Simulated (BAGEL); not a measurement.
# Ge2H6 (Ge(GeH3)H3) at B3LYP/6-31G(d) (density fitting with qzvpp-jkfit, spherical functions)

What is the energy change on altering one bond length of Ge2H6 (Ge(GeH3)H3) at B3LYP/6-31G* (density fitting with qzvpp-jkfit, spherical functions)? 

The calculation is run with BAGEL 1.2.2.

## 1. The molecule

Ge2H6: 8 atoms, total charge 0, spin state singlet. SMILES: `[H][Ge]([H])([H])[GeH3]`. Geometry: a GFN2-xTB relaxation, a rough one for these elements and not checked as a minimum.

Bond lengths: Ge1–Ge2 2.363 Å, Ge2–H3 1.498 Å, Ge2–H4 1.497 Å, Ge2–H5 1.498 Å, Ge1–H6 1.498 Å, Ge1–H7 1.497 Å, Ge1–H8 1.498 Å. Some angles: Ge1–Ge2–H3 113.2°, Ge1–Ge2–H4 112.9°, Ge1–Ge2–H5 113.2°, Ge2–Ge1–H6 113.1°, Ge2–Ge1–H7 113.1°, Ge2–Ge1–H8 113.1°, H3–Ge2–H4 105.7°, H3–Ge2–H5 105.5°, H4–Ge2–H5 105.6°, H6–Ge1–H7 105.6°.

## 2. A single-point energy at B3LYP/6-31G(d) (density fitting with qzvpp-jkfit, spherical functions)

File job.json:

```json
{ "bagel": [

{
  "title": "molecule",
  "basis": "6-31gs.json",
  "df_basis": "qzvpp-jkfit",
  "angstrom": true,
  "geometry": [
    { "atom": "Ge", "xyz": [      -0.003060,       0.007410,      -1.181420 ] },
    { "atom": "Ge", "xyz": [       0.002720,      -0.006290,       1.181150 ] },
    { "atom": "H", "xyz": [       0.802050,       1.112210,       1.775620 ] },
    { "atom": "H", "xyz": [       0.577430,      -1.264360,       1.754610 ] },
    { "atom": "H", "xyz": [      -1.366140,       0.120300,       1.775810 ] },
    { "atom": "H", "xyz": [       1.373270,      -0.009620,      -1.772570 ] },
    { "atom": "H", "xyz": [      -0.675890,       1.213330,      -1.760140 ] },
    { "atom": "H", "xyz": [      -0.710380,      -1.172980,      -1.773050 ] }
  ]
},

{ "title": "ks", "xc_func": "b3lyp" },

{ "title": "print", "file": "orbitals.molden", "orbitals": true }

]}
```

The basis set 6-31G* is read from a file made from the Basis Set Exchange's data (not shown).

Launch:

```console
$ BAGEL_NUM_THREADS=1 BAGEL job.json > job.out
```

The program printed:

```text
* using 1 threads per process

  ===============================================================
  ===============================================================

  *** Geometry ***

  { "atom" : "Ge", "xyz" : [     -0.005783,      0.014003,     -2.232560 ] },
  { "atom" : "Ge", "xyz" : [      0.005140,     -0.011886,      2.232050 ] },
  { "atom" : "H", "xyz" : [      1.515655,      2.101772,      3.355436 ] },
  { "atom" : "H", "xyz" : [      1.091185,     -2.389294,      3.315732 ] },
  { "atom" : "H", "xyz" : [     -2.581630,      0.227334,      3.355795 ] },
  { "atom" : "H", "xyz" : [      2.595104,     -0.018179,     -3.349672 ] },
  { "atom" : "H", "xyz" : [     -1.277247,      2.292861,     -3.326183 ] },
  { "atom" : "H", "xyz" : [     -1.342424,     -2.216611,     -3.350579 ] },

  Number of auxiliary basis functions:      640

  Since a DF basis is specified, we compute 2- and 3-index integrals:
    o Being stored without compression. Storage requirement is 0.030 GB

  Number of basis functions:       76
  Number of electrons      :       70

    * METHOD: MOLECULE                             0.44

  *** Kohn-Sham DFT ***

    * Removing 12695 points whose weight is below 1.00e-10
    * Grid points: 106553

  === Nuclear Repulsion ===
   330.9218125690

       - DIIS with orbital gradients will be used.

  === KS iteration (b3lyp / 6-31gs.json) ===
      0      -4074.66671653          0.15798445           0.50
      1      -3919.66588472          0.58618116           0.48
      2      -4090.79931658          0.20340778           0.45
      3      -4076.08119949          0.22768951           0.46
      4      -4096.65472307          0.31371673           0.48
      5      -4155.62587223          0.06051421           0.47
      6      -4156.98892176          0.02368909           0.46
      7      -4157.05094884          0.01184002           0.45
      8      -4157.10050175          0.00824490           0.44
      9      -4157.11644012          0.00075304           0.44
     10      -4157.11670612          0.00009824           0.45
     11      -4157.11671283          0.00001559           0.45
     12      -4157.11671301          0.00000080           0.45
     13      -4157.11671301          0.00000031           0.45
     14      -4157.11671301          0.00000009           0.45
     15      -4157.11671301          0.00000003           0.45
     16      -4157.11671301          0.00000001           0.45
    * SCF iteration converged.

    * Permanent dipole moment:
           (    0.000121,    -0.000531,     0.000548) a.u.

    * METHOD: KS                                   8.16

    * METHOD: PRINT                                0.01

  ===============================================================
```

Wall time 9 s (1 thread of Arm Neoverse V2, shared host); peak memory 0.46 GiB.

## 3. The distorted shape at the same level

File job.json:

```json
{ "bagel": [

{
  "title": "molecule",
  "basis": "6-31gs.json",
  "df_basis": "qzvpp-jkfit",
  "angstrom": "true",
  "geometry": [
    { "atom": "Ge", "xyz": [    1.639596,   -0.144500,   -1.895023 ] },
    { "atom": "Ge", "xyz": [    1.645376,   -0.158200,    0.467547 ] },
    { "atom": "H", "xyz": [    2.444706,    0.960300,    1.062017 ] },
    { "atom": "H", "xyz": [    2.220086,   -1.416270,    1.041007 ] },
    { "atom": "H", "xyz": [   -1.366140,    0.120300,    1.775810 ] },
    { "atom": "H", "xyz": [    3.015926,   -0.161530,   -2.486173 ] },
    { "atom": "H", "xyz": [    0.966766,    1.061420,   -2.473743 ] },
    { "atom": "H", "xyz": [    0.932276,   -1.324890,   -2.486653 ] }
  ]
},
{
  "title": "ks",
  "xc_func": "b3lyp"
},
{
  "title": "print",
  "file": "orbitals.molden",
  "orbitals": "true"
}

]}
```

The basis set 6-31G* is read from a file made from the Basis Set Exchange's data (not shown).

Launch:

```console
$ BAGEL_NUM_THREADS=1 BAGEL job.json > job.out
```

The program printed:

```text
* using 1 threads per process

  ===============================================================
  ===============================================================

  *** Geometry ***

  { "atom" : "Ge", "xyz" : [      3.098387,     -0.273065,     -3.581074 ] },
  { "atom" : "Ge", "xyz" : [      3.109310,     -0.298955,      0.883536 ] },
  { "atom" : "H", "xyz" : [      4.619825,      1.814704,      2.006921 ] },
  { "atom" : "H", "xyz" : [      4.195355,     -2.676362,      1.967218 ] },
  { "atom" : "H", "xyz" : [     -2.581630,      0.227334,      3.355795 ] },
  { "atom" : "H", "xyz" : [      5.699274,     -0.305247,     -4.698186 ] },
  { "atom" : "H", "xyz" : [      1.826923,      2.005793,     -4.674697 ] },
  { "atom" : "H", "xyz" : [      1.761746,     -2.503679,     -4.699093 ] },

  Number of auxiliary basis functions:      640

  Since a DF basis is specified, we compute 2- and 3-index integrals:
    o Being stored without compression. Storage requirement is 0.030 GB

  Number of basis functions:       76
  Number of electrons      :       70

    * METHOD: MOLECULE                             0.45

  *** Kohn-Sham DFT ***

    * Removing 11769 points whose weight is below 1.00e-10
    * Grid points: 107479

  === Nuclear Repulsion ===
   322.8462138916

       - DIIS with orbital gradients will be used.

  === KS iteration (b3lyp / 6-31gs.json) ===
      0      -4074.06411423          0.15783023           0.45
      1      -3898.98479727          0.56610819           0.43
      2      -4083.24519842          0.19181347           0.43
      3      -4041.54164512          0.26723389           0.43
      4      -4063.10818478          0.18140004           0.43
      5      -4131.97442069          0.24721216           0.43
      6      -4145.20414128          0.12802747           0.43
      7      -4154.12442067          0.07926347           0.43
      8      -4156.41031328          0.03804700           0.43
      9      -4156.27584956          0.03160487           0.44
     10      -4156.73640290          0.01007117           0.43
     11      -4156.89339086          0.00764617           0.43
     12      -4156.96639231          0.00213619           0.44
     13      -4156.96056428          0.00313898           0.43
     14      -4156.95880097          0.00341773           0.44
     15      -4156.96344958          0.00268056           0.45
     16      -4156.97042403          0.00012266           0.44
     17      -4156.97043046          0.00007607           0.44
     18      -4156.97043557          0.00001806           0.46
     19      -4156.97043582          0.00000556           0.46
     20      -4156.97043585          0.00000141           0.47
     21      -4156.97043585          0.00000025           0.46
     22      -4156.97043585          0.00000007           0.46
     23      -4156.97043585          0.00000002           0.46
     24      -4156.97043585          0.00000001           0.47
    * SCF iteration converged.

    * Permanent dipole moment:
           (   -0.883155,     0.078019,     0.537970) a.u.

    * METHOD: KS                                  11.43

    * METHOD: PRINT                                0.01

  ===============================================================
```

Run time: 12 s. Hardware: 1 thread of Arm Neoverse V2, shared host; peak memory 0.46 GiB.

## 4. Outcome

At B3LYP/6-31G* (density fitting with qzvpp-jkfit, spherical functions):

| quantity | value |
| --- | --- |
| first shape: total energy | -4157.11671 Eh |
| first shape: dipole moment | 0.00 D |
| first shape: HOMO energy | -8.24 eV |
| first shape: LUMO energy | 0.24 eV |
| first shape: HOMO–LUMO gap | 8.49 eV |
| distorted shape: total energy | -4156.97044 Eh |
| distorted shape: dipole moment | 2.64 D |
| distorted shape: HOMO energy | -6.16 eV |
| distorted shape: LUMO energy | -3.83 eV |
| distorted shape: HOMO–LUMO gap | 2.33 eV |
| energy change with the Ge2–H5 bond stretched from 1.498 to 3.295 Å | 3.980 eV |

In words: One bond (distorted shape) is far stretched, which a spin-restricted single reference describes badly; a broken-symmetry solution may lie lower. With the Ge2–H5 bond stretched from 1.498 to 3.295 Å the energy rises by 3.98 eV (92 kcal/mol). The first shape isn't relaxed at this level, so the change isn't measured from a minimum. A restricted reference can't describe the breaking bond well at this length.
